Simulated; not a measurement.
# K2GeS2: a trial structure relaxed

Where does K2GeS2 go from the start given, ThCr2Si2 type (I4/mmm, No. 139)?

Computed with an electronic-structure code (DFT PBE, scalar-relativistic, plane waves, PAW, unless a step's input says otherwise).

## 1. The starting structure

The structure is tetragonal, space group I4/mmm (No. 139). The conventional cell has a = 4.633 Å, b = 4.633 Å, c = 12.155 Å, α = 90.00°, β = 90.00°, γ = 90.00°. K (site symmetry -4m2) has 4 S at 2.76 Å as nearest neighbours. Ge (site symmetry 4/mmm) has 8 S at 3.62 Å and 8 K at 3.82 Å as nearest neighbours. Around S (site symmetry 4mm) lie 4 K at 2.76 Å and 4 Ge at 3.62 Å.

Coordinates:

```cif
data_structure
_symmetry_space_group_name_H-M 'I4/mmm'
_symmetry_Int_Tables_number 139
_cell_length_a 4.6327
_cell_length_b 4.6327
_cell_length_c 12.1550
_cell_angle_alpha 90.000
_cell_angle_beta 90.000
_cell_angle_gamma 90.000
_cell_volume 260.86
loop_
_atom_site_label
_atom_site_type_symbol
_atom_site_symmetry_multiplicity
_atom_site_Wyckoff_symbol
_atom_site_fract_x
_atom_site_fract_y
_atom_site_fract_z
_atom_site_occupancy
K1 K 4 d 0.50000 0.00000 0.25000 1
Ge1 Ge 2 a 0.00000 0.00000 0.00000 1
S1 S 4 e 0.50000 0.50000 0.12600 1
```

## 2. A first look at the start

The input, input.yaml:

```yaml
crystal:
  lattice:
    - [-2.3163257594, 2.3163257594, 6.0774883786]
    - [2.3163257594, -2.3163257594, 6.0774883786]
    - [2.3163257594, 2.3163257594, -6.0774883786]
  atoms:
    - { symbol: K, position: [0.25, 0.75, 0.5] }
    - { symbol: K, position: [0.75, 0.25, 0.5] }
    - { symbol: Ge, position: [0.0, 0.0, 0.0] }
    - { symbol: S, position: [0.626, 0.626, 0.0] }
    - { symbol: S, position: [0.374, 0.374, 0.0] }
basis:
  ecutwfc: 420
kpoints:
  mp_grid: { grid: [6, 6, 6] }
hamiltonian:
  xc: pbe
scf:
  occupations: { method: gaussian, width: 0.1 }
  lower_state_search: "off"
output:
  forces: true
  stress: true
  eigenvalues: true
```

The run is started by

```sh
$ dft run input.yaml --threads 1 --pin off --max-ram 2560MiB --backend cpu --events-out ev --progress --plain --runs-dir out
```

Standard output, shortened:

```text
Warning: RAYON_NUM_THREADS=1 ignored (pool sized by the plan → 1); use --threads N
[...]
Pseudopotentials: kind: paw
Pseudopotential: K, paw, valence charge 9, recommended cutoff 420 eV (normal), K.paw
Pseudopotential: Ge, paw, valence charge 14, recommended cutoff 420 eV (normal), Ge.paw
Pseudopotential: S, paw, valence charge 6, recommended cutoff 420 eV (normal), S.paw
Functional definition: PBE
[...]
Crystal: 5 atoms, lattice volume = 130.432 Å³
Basis set: ecut = 420 eV, 2533 PW (Γ), FFT grids on a1+a3, a2+a3, a3, exchange–correlation on 64×64×96 points (8 copies of the dense FFT grid, shifted against one another)
Bands: 27, of which v1, the nominal top of the filled ones, is band 22 counted from 1 (21 counted from 0)
[...]
SCF converged after 7 iterations
Free energy (F): -9173.472301 eV
[...]
E sigma→0 (E₀):  -9173.469059 eV
Entropy (-TS):   -0.006484 eV (-1.297 meV/atom)
Fermi energy:    5.168895 eV
[...]
--- Forces (eV/Å), atoms counted from 1 ---
  atom   1  K      0.00000000    -0.00000000     0.00000000
  atom   2  K     -0.00000000     0.00000000     0.00000000
  atom   3  Ge     0.00000000     0.00000000    -0.00000000
  atom   4  S      0.00000000    -0.00000000    -1.85559771
  atom   5  S      0.00000000    -0.00000000     1.85559771
[...]
--- Stress (GPa, compression-positive) ---
        4.263681       0.000000       0.000000
        0.000000       4.263681      -0.000000
        0.000000       0.000000       7.643837
  P = ⅓ Tr σ = 5.3904 GPa (53.904 kbar)
--- Band table (eV; the first three rows and the last of 30) ---
[... band rows left out ...]
[...]
```

Run time: 4.8 s. Hardware: 1 thread of Arm Neoverse V2, shared host; peak memory 0.4 GiB.

The probe gives pressure 5.4 GPa, largest force 1.86 eV/Å, gap on this mesh none (metal). Stress or forces are large, so a loose relaxation on a coarse mesh comes first.

## 3. Coarse relaxation

input.yaml, as its differences from that of step 2:

```diff
@@ -24 +24,6 @@
   eigenvalues: true
+relax:
+  adjacent_minimum: "off"
+  f_tol: 0.04
+  max_steps: 70
+  cell: { stress_tol: 0.4 }
```

The run is started by

```sh
$ dft run input.yaml --threads 1 --pin off --max-ram 2560MiB --backend cpu --events-out ev --progress --plain --runs-dir out
```

Standard output:

```text
Warning: RAYON_NUM_THREADS=1 ignored (pool sized by the plan → 1); use --threads N
basis.fft_grid_basis auto: the FFT boxes are laid along the combinations [[1, 0, 1], [0, 1, 1], [0, 0, 1]] of the cell's own vectors, 4.633, 4.633 and 6.904 Å long. The dense box has 32×32×48 points. Along the cell's own vectors, as sized, it would have 48×48×48, 2.25 times as many. Of the 16 symmetry operations that the crystal satisfies within crystal.symmetry.tolerance (time reversal apart; of a slab, those that keep its plane) the dense box along the cell's own vectors carries 16, and the one as laid loses 12 of those. basis.fft_grid_basis: typed keeps the cell's own vectors: state it where this run's energies or levels are differenced outside the engine with another run's, or held beside a run that keeps those vectors.
Engine: dft, aarch64-unknown-linux-gnu
[... 5 set-up lines as earlier in the session ...]
  parameter kappa = 0.804
  parameter beta = 0.06672455060314922
  exchange = pbe_x(kappa = kappa, mu = beta*pi^2/3)
  correlation = pbe_c(beta = beta)
Crystal: 5 atoms, lattice volume = 130.432 Å³
Basis set: ecut = 420 eV, 2533 PW (Γ), FFT grids on a1+a3, a2+a3, a3, exchange–correlation on 64×64×96 points (8 copies of the dense FFT grid, shifted against one another)
Bands: 27, of which v1, the nominal top of the filled ones, is band 22 counted from 1 (21 counted from 0)
Symmetry: 16 space group operations
Space group: I4/mmm (ITA 139), of the structure as read, at distance tolerance 5.1e-5 Å
k-points: 30 of 216
Non-local potential: K, projectors of the file, l = 0: 3, l = 1: 2, l = 2: 2
Non-local potential: Ge, projectors of the file, l = 0: 2, l = 1: 2, l = 2: 3, l = 3: 1
Non-local potential: S, projectors of the file, l = 0: 2, l = 1: 2, l = 2: 2
PAW form: soft (Blöchl's): semilocal exchange-correlation on the pseudo side does not see the compensation charge
PAW one-centre angular grid: K, 110 points (default); XC on 64 Gauss nodes
PAW one-centre angular grid: Ge, 590 points (default); XC on 64 Gauss nodes
PAW one-centre angular grid: S, 110 points (default); XC on 64 Gauss nodes
Initial density: superposition of atomic densities (neutral atoms: chi_scale 0, normalization atom), corrected by the library's trained network
Initial wavefunctions: pseudopotential atomic-orbital guess
Functional: x = pbe(κ = 0.804, μ = 0.2195149727645171), c = pbe(β = 0.06672455060314922)
SCF iter   1: F=—  HF=-9173.477378 eV  |F-HF|=—  |Δ(HF+E_count)|=         —  Δρ=3.16e-3  dr2=3.25e-2  ethr=1.77e-3  ⟨swp⟩=7.3  Hψ=3654  notcnv=0
preconditioner: auto → Kerker (q_TF=auto, 2.276 Å⁻¹)  [metal: Δε(μ)=0.099 eV  Ē_g=10.364 eV  σ=0.100 eV  W_gap=0.48  n_scr=32 (ndim 8)  ℏωp=17.8 eV  f_vac=0.002  D(μ)=1.31/eV (n_scr^D=2)]
SCF iter   2: F=—  HF=-9173.472508 eV  |F-HF|=—  |Δ(HF+E_count)|=   4.87e-3  Δρ=1.60e-3  dr2=8.35e-3  ethr=7.39e-5  ⟨swp⟩=1.0  Hψ=1050  notcnv=0
preconditioner: auto → Resta (q_TF=auto, 2.276 Å⁻¹)  ε∞=3.9  [insulator: Δε(μ)=0.115 eV  Ē_g=10.375 eV  σ=0.100 eV  W_gap=0.55  n_scr=32 (ndim 8)  ℏωp=17.8 eV  f_vac=0.002  D(μ)=1.29/eV (n_scr^D=2)  ε∞_Penn≈3.9]
SCF iter   3: F=—  HF=-9173.472249 eV  |F-HF|=—  |Δ(HF+E_count)|=   2.59e-4  Δρ=4.53e-4  dr2=2.65e-4  ethr=1.90e-5  ⟨swp⟩=2.4  Hψ=1409  notcnv=0
SCF iter   4: F=—  HF=-9173.472168 eV  |F-HF|=—  |Δ(HF+E_count)|=   8.16e-5  Δρ=1.87e-4  dr2=4.88e-5  ethr=6.02e-7  ⟨swp⟩=2.0  Hψ=1354  notcnv=0
SCF iter   5: F=—  HF=-9173.472299 eV  |F-HF|=—  |Δ(HF+E_count)|=   1.31e-4  Δρ=6.22e-5  dr2=9.60e-6  ethr=1.11e-7  ⟨swp⟩=3.0  Hψ=1492  notcnv=0
SCF iter   6: F=—  HF=-9173.472300 eV  |F-HF|=—  |Δ(HF+E_count)|=   1.21e-6  Δρ=2.89e-5  dr2=1.78e-6  ethr=2.18e-8  ⟨swp⟩=2.0  Hψ=981  notcnv=0
SCF iter   7: F=-9173.472301 eV  HF=-9173.472301 eV  |F-HF|=1.18e-8  |Δ(HF+E_count)|=   2.76e-7  Δρ=4.92e-6  dr2=3.38e-8  ethr=2.27e-10  ⟨swp⟩=4.6  Hψ=4099  notcnv=0
SCF 1 converged in 7 iterations: F = -9173.472301 eV  dr2 = 3.38e-8
relax step   1: F+E_penalty+E_count = -9173.47230068 eV  Δ(F+E_penalty+E_count) = +0.000e0 eV  max|allowed force component| = 1.856e0 eV/Å  Δτ_max = 0.0000 Å  P = +5.390 GPa  Ω = 130.432 Å³  (7 SCF iters, dr2 threshold 1.00e-7 eV, accepted)
Crystal: 5 atoms, lattice volume = 136.563 Å³
Basis set: ecut = 420 eV, 2685 PW (Γ), FFT grids on a1+a3, a2+a3, a3, exchange–correlation on 64×64×96 points (8 copies of the dense FFT grid, shifted against one another)
Initial density: handed on by an earlier stage of this run
Initial wavefunctions: those handed on with the density
SCF iter   1: F=—  HF=-9174.271328 eV  |F-HF|=—  |Δ(HF+E_count)|=         —  Δρ=2.02e-2  dr2=1.94e0  ethr=3.10e-3  ⟨swp⟩=7.0  Hψ=3651  notcnv=0
preconditioner: auto → Kerker (q_TF=auto, 2.259 Å⁻¹)  [metal: Δε(μ)=0.041 eV  Ē_g=10.364 eV  σ=0.100 eV  W_gap=0.23  n_scr=32 (ndim 8)  ℏωp=17.4 eV  f_vac=0.001  D(μ)=6.15/eV (n_scr^D=52)]
SCF iter   2: F=—  HF=-9174.123443 eV  |F-HF|=—  |Δ(HF+E_count)|=   1.48e-1  Δρ=7.83e-3  dr2=3.58e-1  ethr=3.10e-3  ⟨swp⟩=1.0  Hψ=1050  notcnv=0
SCF iter   3: F=—  HF=-9174.089440 eV  |F-HF|=—  |Δ(HF+E_count)|=   3.40e-2  Δρ=2.48e-3  dr2=2.65e-2  ethr=8.13e-4  ⟨swp⟩=1.6  Hψ=830  notcnv=0
SCF iter   4: F=—  HF=-9174.087957 eV  |F-HF|=—  |Δ(HF+E_count)|=   1.48e-3  Δρ=9.66e-4  dr2=1.64e-3  ethr=6.02e-5  ⟨swp⟩=2.0  Hψ=1425  notcnv=0
SCF iter   5: F=—  HF=-9174.086886 eV  |F-HF|=—  |Δ(HF+E_count)|=   1.07e-3  Δρ=3.26e-4  dr2=3.33e-4  ethr=3.72e-6  ⟨swp⟩=2.0  Hψ=1425  notcnv=0
SCF iter   6: F=—  HF=-9174.086737 eV  |F-HF|=—  |Δ(HF+E_count)|=   1.49e-4  Δρ=1.47e-4  dr2=1.11e-4  ethr=7.56e-7  ⟨swp⟩=1.9  Hψ=929  notcnv=0
SCF iter   7: F=—  HF=-9174.086723 eV  |F-HF|=—  |Δ(HF+E_count)|=   1.38e-5  Δρ=3.71e-5  dr2=7.29e-6  ethr=2.52e-7  ⟨swp⟩=2.0  Hψ=994  notcnv=0
SCF iter   8: F=—  HF=-9174.086724 eV  |F-HF|=—  |Δ(HF+E_count)|=   9.24e-7  Δρ=1.09e-5  dr2=5.25e-7  ethr=1.66e-8  ⟨swp⟩=2.0  Hψ=1025  notcnv=0
SCF iter   9: F=-9174.086724 eV  HF=-9174.086724 eV  |F-HF|=7.76e-9  |Δ(HF+E_count)|=   1.64e-7  Δρ=2.87e-6  dr2=2.38e-8  ethr=1.14e-9  ⟨swp⟩=6.2  Hψ=3261  notcnv=0
SCF 2 converged in 9 iterations: F = -9174.086724 eV  dr2 = 2.38e-8
relax step   2: F+E_penalty+E_count = -9174.08672395 eV  Δ(F+E_penalty+E_count) = -6.144e-1 eV  max|allowed force component| = 6.184e-1 eV/Å  Δτ_max = 0.1950 Å  P = +1.454 GPa  Ω = 136.563 Å³  energy of the carried Pulay correction = -2.175e-4 eV  (9 SCF iters, dr2 threshold 5.00e-7 eV, accepted)
Crystal: 5 atoms, lattice volume = 137.399 Å³
Basis set: ecut = 420 eV, 2693 PW (Γ), FFT grids on a1+a3, a2+a3, a3, exchange–correlation on 64×64×96 points (8 copies of the dense FFT grid, shifted against one another)
iter 1 solved again at ethr=6.56e-4 eV; its pass at ethr=3.10e-3 eV (dr2=2.89e-1 eV) is discarded
SCF iter   1: F=—  HF=-9174.272720 eV  |F-HF|=—  |Δ(HF+E_count)|=         —  Δρ=7.64e-3  dr2=2.85e-1  ethr=6.56e-4  ⟨swp⟩=1.0  Hψ=4531  notcnv=0
preconditioner: auto → Kerker (q_TF=auto, 2.257 Å⁻¹)  [metal: Δε(μ)=0.018 eV  Ē_g=10.592 eV  σ=0.100 eV  W_gap=0.10  n_scr=32 (ndim 8)  ℏωp=17.4 eV  f_vac=0.000  D(μ)=5.97/eV (n_scr^D=52)]
SCF iter   2: F=—  HF=-9174.251242 eV  |F-HF|=—  |Δ(HF+E_count)|=   2.15e-2  Δρ=3.43e-3  dr2=6.45e-2  ethr=6.49e-4  ⟨swp⟩=1.0  Hψ=810  notcnv=0
SCF iter   3: F=—  HF=-9174.244922 eV  |F-HF|=—  |Δ(HF+E_count)|=   6.32e-3  Δρ=1.13e-3  dr2=5.32e-3  ethr=1.47e-4  ⟨swp⟩=1.2  Hψ=815  notcnv=0
SCF iter   4: F=—  HF=-9174.244630 eV  |F-HF|=—  |Δ(HF+E_count)|=   2.93e-4  Δρ=4.85e-4  dr2=3.98e-4  ethr=1.21e-5  ⟨swp⟩=2.0  Hψ=1394  notcnv=0
SCF iter   5: F=—  HF=-9174.244321 eV  |F-HF|=—  |Δ(HF+E_count)|=   3.08e-4  Δρ=1.89e-4  dr2=1.13e-4  ethr=9.04e-7  ⟨swp⟩=2.0  Hψ=1455  notcnv=0
SCF iter   6: F=—  HF=-9174.244328 eV  |F-HF|=—  |Δ(HF+E_count)|=   6.81e-6  Δρ=5.96e-5  dr2=2.30e-5  ethr=2.56e-7  ⟨swp⟩=2.0  Hψ=962  notcnv=0
SCF iter   7: F=—  HF=-9174.244325 eV  |F-HF|=—  |Δ(HF+E_count)|=   2.69e-6  Δρ=1.80e-5  dr2=1.03e-6  ethr=5.23e-8  ⟨swp⟩=2.9  Hψ=1428  notcnv=0
SCF iter   8: F=-9174.244326 eV  HF=-9174.244326 eV  |F-HF|=2.17e-9  |Δ(HF+E_count)|=   3.50e-7  Δρ=5.10e-6  dr2=6.79e-8  ethr=1.14e-9  ⟨swp⟩=6.3  Hψ=3411  notcnv=0
SCF 3 converged in 8 iterations: F = -9174.244326 eV  dr2 = 6.79e-8
relax step   3: F+E_penalty+E_count = -9174.24432575 eV  Δ(F+E_penalty+E_count) = -1.576e-1 eV  max|allowed force component| = 1.507e-1 eV/Å  Δτ_max = 0.1223 Å  P = +0.141 GPa  Ω = 137.399 Å³  energy of the carried Pulay correction = -2.464e-4 eV  (8 SCF iters, dr2 threshold 5.00e-7 eV, accepted)
[... from here on, the SCF cycles and remarks between the steps are left out ...]
relax step   4: F+E_penalty+E_count = -9174.31349933 eV  Δ(F+E_penalty+E_count) = -6.917e-2 eV  max|allowed force component| = 4.245e-1 eV/Å  Δτ_max = 0.0056 Å  P = -0.172 GPa  Ω = 137.823 Å³  energy of the carried Pulay correction = -2.610e-4 eV  (8 SCF iters, dr2 threshold 5.00e-7 eV, accepted)
relax step   5: F+E_penalty+E_count = -9174.49469394 eV  Δ(F+E_penalty+E_count) = -1.812e-1 eV  max|allowed force component| = 4.206e-1 eV/Å  Δτ_max = 0.0404 Å  P = -0.450 GPa  Ω = 137.979 Å³  energy of the carried Pulay correction = -2.664e-4 eV  (10 SCF iters, dr2 threshold 5.00e-7 eV, accepted)
relax step   6: F+E_penalty+E_count = -9174.58266331 eV  Δ(F+E_penalty+E_count) = -8.797e-2 eV  max|allowed force component| = 5.287e-1 eV/Å  Δτ_max = 0.0956 Å  P = -0.113 GPa  Ω = 136.944 Å³  energy of the carried Pulay correction = -2.307e-4 eV  (7 SCF iters, dr2 threshold 5.00e-7 eV, accepted)
relax step   7: F+E_penalty+E_count = -9174.62773503 eV  Δ(F+E_penalty+E_count) = -4.507e-2 eV  max|allowed force component| = 1.394e-1 eV/Å  Δτ_max = 0.0864 Å  P = -0.498 GPa  Ω = 132.161 Å³  energy of the carried Pulay correction = -6.240e-5 eV  (7 SCF iters, dr2 threshold 5.00e-7 eV, accepted)
relax step   8: F+E_penalty+E_count = -9174.64175296 eV  Δ(F+E_penalty+E_count) = -1.402e-2 eV  max|allowed force component| = 1.175e-2 eV/Å  Δτ_max = 0.0145 Å  P = -0.107 GPa  Ω = 132.513 Å³  energy of the carried Pulay correction = -7.498e-5 eV  (5 SCF iters, dr2 threshold 5.00e-7 eV, accepted)
relax step   9: F+E_penalty+E_count = -9174.66209495 eV  Δ(F+E_penalty+E_count) = -2.034e-2 eV  max|allowed force component| = 1.132e-2 eV/Å  Δτ_max = 0.0000 Å  P = +0.141 GPa  Ω = 132.513 Å³  stress off target by 7.11e-1 GPa  SCF on the basis re-selected at this cell (its energy is not comparable with the rows above)  (8 SCF iters)
relax step  10: F+E_penalty+E_count = -9174.66584284 eV  Δ(F+E_penalty+E_count) = -3.748e-3 eV  max|allowed force component| = 5.727e-4 eV/Å  Δτ_max = 0.0009 Å  P = +0.068 GPa  Ω = 132.423 Å³  energy of the carried Pulay correction = +3.503e-6 eV  (5 SCF iters, dr2 threshold 5.00e-7 eV, accepted)
iter 1 solved again at ethr=1.16e-6 eV; its pass at ethr=3.10e-3 eV (dr2=5.11e-4 eV) is discarded
SCF iter   1: F=—  HF=-9174.664579 eV  |F-HF|=—  |Δ(HF+E_count)|=         —  Δρ=1.85e-4  dr2=1.31e-6  ethr=1.16e-6  ⟨swp⟩=2.2  Hψ=5615  notcnv=0
eigensolver tolerance schedule: the retry pair's looser diagonalisation over-reported the residual by 388.67 of it (diagonalisation noise at 0.17 of the residual, at the tolerance the schedule requests for it); recorded, not acted on — ethr = c·dr2/N_el stays at c = 1.0e-1
preconditioner: auto → LDOS  [insulator: Δε(μ)=0.172 eV  Ē_g=10.764 eV  σ=0.100 eV  W_gap=0.69  n_scr=32 (ndim 8)  ℏωp=17.7 eV  f_vac=0.016  D(μ)=0.55/eV (n_scr^D=2)  ε∞_Penn≈3.7  β→1.0]
SCF iter   2: F=—  HF=-9174.665834 eV  |F-HF|=—  |Δ(HF+E_count)|=   1.26e-3  Δρ=1.62e-5  dr2=7.75e-7  ethr=2.98e-9  ⟨swp⟩=2.1  Hψ=1502  notcnv=0
SCF iter   3: F=—  HF=-9174.665833 eV  |F-HF|=—  |Δ(HF+E_count)|=   1.15e-6  Δρ=9.80e-6  dr2=2.15e-7  ethr=1.76e-9  ⟨swp⟩=2.0  Hψ=1082  notcnv=0
SCF iter   4: F=—  HF=-9174.665834 eV  |F-HF|=—  |Δ(HF+E_count)|=   9.68e-7  Δρ=1.97e-6  dr2=1.05e-8  ethr=4.89e-10  ⟨swp⟩=2.0  Hψ=963  notcnv=0
SCF iter   5: F=-9174.665834 eV  HF=-9174.665834 eV  |F-HF|=5.69e-9  |Δ(HF+E_count)|=   4.63e-8  Δρ=7.53e-7  dr2=8.86e-10  ethr=7.27e-12  ⟨swp⟩=4.8  Hψ=2793  notcnv=0
SCF 11 converged in 5 iterations: F = -9174.665834 eV  dr2 = 8.86e-10
relax step  11: F+E_penalty+E_count = -9174.66583426 eV  Δ(F+E_penalty+E_count) = +8.576e-6 eV  max|allowed force component| = 6.723e-4 eV/Å  Δτ_max = 0.0000 Å  P = +0.069 GPa  Ω = 132.423 Å³  stress off target by 1.97e-1 GPa  SCF on the basis re-selected at this cell (its energy is not comparable with the rows above)  (5 SCF iters)
basis re-selected at this cell: Δ(F+E_penalty+E_count) = +8.576e-6 eV, ΔP = +0.000 GPa vs the last step (what re-selecting the basis moved, of the pressure what is left beyond the Pulay correction that the steps carried, after the strain that the cell walked since its last selection, with what the two solves' SCF thresholds leave and, on support functions, any second-order correction that the steps lacked; it is no measure of the basis error at this ecutwfc). This SCF's stress stands 1.97e-1 GPa from its target on what of the cell is left free (relax.cell.stress_tol is 4.00e-1 GPa) and its largest allowed force component is 6.72e-4 eV/Å (relax.f_tol is 4.00e-2 eV/Å): within both
SCF converged after 5 iterations
Free energy (F): -9174.665834 eV
Harris-Foulkes:  -9174.665834 eV  (|F-HF|=5.69e-9)
Internal energy: -9174.663098 eV  (E = F + TS)
E sigma→0 (E₀):  -9174.664466 eV
Entropy (-TS):   -0.002736 eV (-0.547 meV/atom)
Fermi energy:    5.211701 eV
--- Per-component energies (eV) ---
  E_band       = -395.131560
  E_kinetic    = 828.275532
  E_local      = -3905.185122  (includes V_loc(G=0)·N_el)
  E_nonlocal   = 494.440271
  E_hartree    = 1560.683790
  E_xc         = -538.167144
  E_vxc        = -566.300961  (∫ρ·V_xc dr)
  E_paw        = -4777.179717  (= ΣΔE_a)
  E_vpaw       = -367.729134  (= ΣTr[D̂ρ^β])
  E_aug_tail   = 0.000323  (compensation charges beyond the density's cutoff)
  E_ewald      = -2837.531030
  E_smearing   = -0.002736  (= −TS)
  E_closure    = 0.000000  (closes the sum)
  Σ components = -9174.665834   (vs F -9174.665834, Δ=0.00e0)
--- Forces (eV/Å), atoms counted from 1 ---
  atom   1  K     -0.00000000     0.00000000     0.00000000
  atom   2  K      0.00000000     0.00000000     0.00000000
  atom   3  Ge     0.00000000     0.00000000     0.00000000
  atom   4  S     -0.00000000    -0.00000000     0.00067225
  atom   5  S      0.00000000    -0.00000000    -0.00067225
  max |Σ_I F_I| component: 8.67e-19 eV/Å
--- Stress (GPa, compression-positive) ---
        0.004393       0.000000       0.000000
        0.000000       0.004393       0.000000
        0.000000       0.000000       0.196889
  P = ⅓ Tr σ = 0.0686 GPa (0.686 kbar)
--- Band table (eV; the first three rows and the last of 30) ---
  k-point 0: bands = ["-25.5369", "-25.0505", "-20.5213", "-20.5146", "-20.4991", "-20.4991", "-20.4987", "-9.5762", "-9.5762", "-9.1174", "-8.4089", "-8.2518", "-8.2518", "-6.2752", "-5.2230", "-2.2248", "2.9555", "3.5918", "3.5918", "4.2376", "4.6992", "4.6992", "5.9311", "7.7341", "7.7341", "8.3289", "8.7871"]
  k-point 1: bands = ["-25.4756", "-25.1106", "-20.5206", "-20.5149", "-20.4993", "-20.4992", "-20.4984", "-9.6826", "-9.2321", "-9.0050", "-8.7387", "-8.4735", "-8.2110", "-6.0846", "-5.2088", "-2.3560", "2.8094", "3.2659", "3.7426", "4.1459", "4.3601", "4.8800", "6.5048", "6.7750", "7.5217", "8.6944", "9.2133"]
  k-point 2: bands = ["-25.3493", "-25.2273", "-20.5192", "-20.5154", "-20.4995", "-20.4995", "-20.4979", "-9.8748", "-9.5849", "-8.7782", "-8.5987", "-8.4906", "-8.1282", "-5.7795", "-5.2048", "-2.3683", "2.6919", "2.9234", "3.3039", "3.5915", "3.7732", "5.0779", "6.1295", "6.6968", "7.4265", "9.1552", "10.1335"]
  k-point 29: bands = ["-25.5369", "-25.0505", "-20.5213", "-20.5146", "-20.4991", "-20.4991", "-20.4987", "-9.5763", "-9.5763", "-9.1392", "-8.4089", "-8.2518", "-8.2518", "-5.9279", "-5.5999", "-2.2180", "3.3851", "3.7948", "3.7948", "4.2915", "4.3821", "4.3821", "5.2539", "7.6042", "7.8578", "7.8578", "9.2226"]
--- Relaxed structure (9 steps of the walk, 9 accepted, 2 SCFs on fresh bases) ---
  F+E_penalty+E_count = -9174.66583426 eV   max|allowed force component| = 6.723e-4 eV/Å   (the final SCF, on the basis selected at the relaxed cell)
  cell:  # Å, volume = 132.4231 Å³
    - [-2.115860667567835, 2.115860667567835, 7.394853394212076]
    - [2.115860667567835, -2.115860667567835, 7.394853394212076]
    - [2.115860667567835, 2.115860667567835, -7.394853394212076]
  atoms:
    - { symbol: K, position: [0.24999999999999994, 0.7500000000000001, 0.5000000000000001] }
    - { symbol: K, position: [0.7500000000000001, 0.24999999999999994, 0.5000000000000001] }
    - { symbol: Ge, position: [-7.118017178691316e-19, -7.118017178691317e-19, -9.769643477267982e-35] }
    - { symbol: S, position: [0.6057096405497563, 0.6057096405497563, 3.75548778298919e-35] }
    - { symbol: S, position: [0.3942903594502439, 0.3942903594502439, 5.415946598332745e-35] }
```

Run time: 61 s. Hardware: 1 thread of Arm Neoverse V2, shared host; peak memory 0.42 GiB.

The steps of the relaxation:

```
step  energy from step 1 (eV/cell)  largest force component (eV/Å)  pressure (GPa)  volume (Å³)
   1                        0.0000                          1.8556            5.39       130.43
   2                       -0.6144                          0.6184            1.45       136.56
   3                       -0.7720                          0.1507            0.14       137.40
   4                       -0.8412                          0.4245           -0.17       137.82
   5                       -1.0224                          0.4206           -0.45       137.98
   6                       -1.1104                          0.5287           -0.11       136.94
   7                       -1.1554                          0.1394           -0.50       132.16
   8                       -1.1695                          0.0118           -0.11       132.51
   9                       -1.1898                          0.0113            0.14       132.51
  10                       -1.1935                          0.0006            0.07       132.42
  11                       -1.1935                          0.0007            0.07       132.42
```

Step 1 is the start. Steps 9, 11 each repeat the geometry before them on a plane-wave basis chosen anew, so the energy can jump there without any move.

Lengths and angles in the start's conventional setting:

|  | before | after | change |
| --- | --- | --- | --- |
| a (Å) | 4.633 | 4.232 | -8.7 % |
| b (Å) | 4.633 | 4.232 | -8.7 % |
| c (Å) | 12.155 | 14.790 | +21.7 % |
| volume (Å³/atom) | 26.09 | 26.48 | +1.5 % |
| shortest distance (Å) | 2.764 | 2.992 | +8.3 % |
| space group (0.01 Å) | I4/mmm | I4/mmm | same |

Forces and stress were held to the start's 16 operations: a distortion of lower symmetry was not tested.

[end of part 1 of 2]
